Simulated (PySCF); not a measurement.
# FCI/STO-3G run of InHF (SMILES [F][InH])

Aim: the vertical doublet–quartet gap of InHF at FCI/STO-3G, from 2 runs. 

The calculation is run with PySCF 2.14.0.

16 further runs of the same task are left out: 6 that didn't finish, 10 set aside as unsound or not needed.

## 1. The system as given

InHF has 3 atoms, charge 0, and is taken as a doublet. As SMILES, `[F][InH]`. The coordinates come from a PBE0-D4/def2-TZVP relaxation.

Bond lengths: F1–In2 1.970 Å, In2–H3 1.779 Å. Angles: F1–In2–H3 113.8°.

## 2. The energy at FCI/STO-3G

input.py reads:

```python
from pyscf import gto, mcscf

mol = gto.Mole()
mol.atom = [
    ('F', (1.088400, 0.989500, 0.694300)),
    ('In', (-0.522500, 0.355100, -0.244800)),
    ('H', (-0.576900, -1.409400, -0.462800)),
]
mol.basis = 'sto-3g'
mol.verbose = 3
mol.spin = 1
mol.max_memory = 1860
mol.build()

mf = mol.ROHF()
mf.conv_tol = 1e-10
mf.kernel()
if not mf.converged:
    mf = mf.newton().run(mf.mo_coeff, mf.mo_occ)

cas = mcscf.CASCI(mf, mf.mo_coeff.shape[-1] - 19, (mol.nelec[0] - 19, mol.nelec[1] - 19))  # full CI above the frozen core
cas.fix_spin_(ss=0.75)
cas.kernel()
etot = cas.e_tot
print('Final energy', etot)
```

Run with:

```sh
OMP_NUM_THREADS=1 python input.py
```

The log of the run:

```text
converged SCF energy = -5781.4345448994
CASCI E = -5781.50070682081  E(CI) = -110.859249807047  S^2 = 0.7500000
Final energy -5781.500706820809
```

It took 24 s on 1 thread of Arm Neoverse N1, shared host; peak memory 0.2 GiB.

## 3. The quartet at the same level

calc.py reads:

```python
from pyscf import gto, scf, mcscf

molecule = gto.M(
    atom='''
F      1.088400     0.989500     0.694300
In    -0.522500     0.355100    -0.244800
H     -0.576900    -1.409400    -0.462800
''',
    spin=3,
    basis='sto-3g',
    charge=0,
    verbose=4,
    max_memory=1860,
)

mf = scf.ROHF(molecule)
mf.conv_tol = 1e-10
mf.kernel()
if not mf.converged:
    mf = mf.newton().run(mf.mo_coeff, mf.mo_occ)

cas = mcscf.CASCI(mf, mf.mo_coeff.shape[-1] - 19, (molecule.nelec[0] - 19, molecule.nelec[1] - 19))  # full CI above the frozen core
cas.fix_spin_(ss=3.75)
cas.kernel()
e_final = cas.e_tot
print('Final energy', e_final)
```

Run with:

```sh
OMP_NUM_THREADS=1 python calc.py
```

The log of the run:

```text
PySCF version 2.14.0

[INPUT] num. atoms = 3
[INPUT] num. electrons = 59
[INPUT] charge = 0
[INPUT] spin (= nelec alpha-beta = 2S) = 3
[INPUT] symmetry False subgroup None
[INPUT] Mole.unit = angstrom
[INPUT] Symbol           X                Y                Z      unit          X                Y                Z       unit  Magmom
[INPUT]  1 F      1.088400000000   0.989500000000   0.694300000000 AA    2.056777913977   1.869884000257   1.312036848286 Bohr   0.0
[INPUT]  2 In    -0.522500000000   0.355100000000  -0.244800000000 AA   -0.987381900085   0.671041746833  -0.462604955294 Bohr   0.0
[INPUT]  3 H     -0.576900000000  -1.409400000000  -0.462800000000 AA   -1.090183001262  -2.663379999962  -0.874565250449 Bohr   0.0

nuclear repulsion = 134.577512650394
number of shells = 15
number of NR pGTOs = 99
number of NR cGTOs = 33
basis = sto-3g
ecp = {}

[... 58 lines left out ...]
SCF not converged.
SCF energy = -5781.23694456743
[... 45 lines left out ...]
converged SCF energy = -5781.30525555177
[... 1 line left out ...]
******** <class 'pyscf.mcscf.casci.CASCI'> ********
CAS (12e+9e, 14o), ncore = 19, nvir = 0
natorb = False
canonicalization = True
sorting_mo_energy = False
******** <class 'pyscf.fci.addons.SpinPenaltyFCISolver'> ********
max. cycles = 200
conv_tol = 1e-08
davidson only = True
linear dependence = 1e-12
level shift = 0.001
max iter space = 12
nroots = 1
pspace_size = 400
spin = None
Density matrix diagonal elements [1.99867095 1.94216884 1.99704873 1.98565236 1.99981368 1.99765192
 1.99990151 1.99456165 1.8802803  1.1318927  0.99504224 1.00275718
 0.03391438 0.04064356]
CASCI converged
CASCI E = -5781.33584857471  E(CI) = -110.685379826792  S^2 = 3.7500000
Final energy -5781.335848574713
```

It took 17 s on 1 thread of Arm Neoverse N1, shared host; peak memory 0.16 GiB.

## 4. Summary of results

At FCI/STO-3G, 19 core orbitals frozen:

| quantity | value |
| --- | --- |
| doublet: total energy | -5781.50071 Eh |
| doublet: dipole moment (Hartree–Fock density) | 2.13 D |
| doublet: correlation energy (19 core orbitals frozen) | -66.2 mEh |
| quartet: total energy | -5781.33585 Eh |
| quartet: dipole moment (Hartree–Fock density) | 3.44 D |
| quartet: correlation energy (19 core orbitals frozen) | -30.6 mEh |
| vertical energy of the quartet above the doublet | 4.486 eV |

**Reading.** At this shape the quartet lies 4.49 eV (433 kJ/mol) above the doublet. In a minimal basis such a difference can be off by several eV, whatever the method. Mulliken charges (doublet) of the mean-field density run from -0.35 on F1 to +0.56 on In2; they depend strongly on the basis. Relativity is left out (doublet) although the molecule holds a heavy atom. Mulliken charges (quartet) of the mean-field density run from -0.19 on H3 to +0.14 on F1. Relativity is left out (quartet) although the molecule holds a heavy atom.
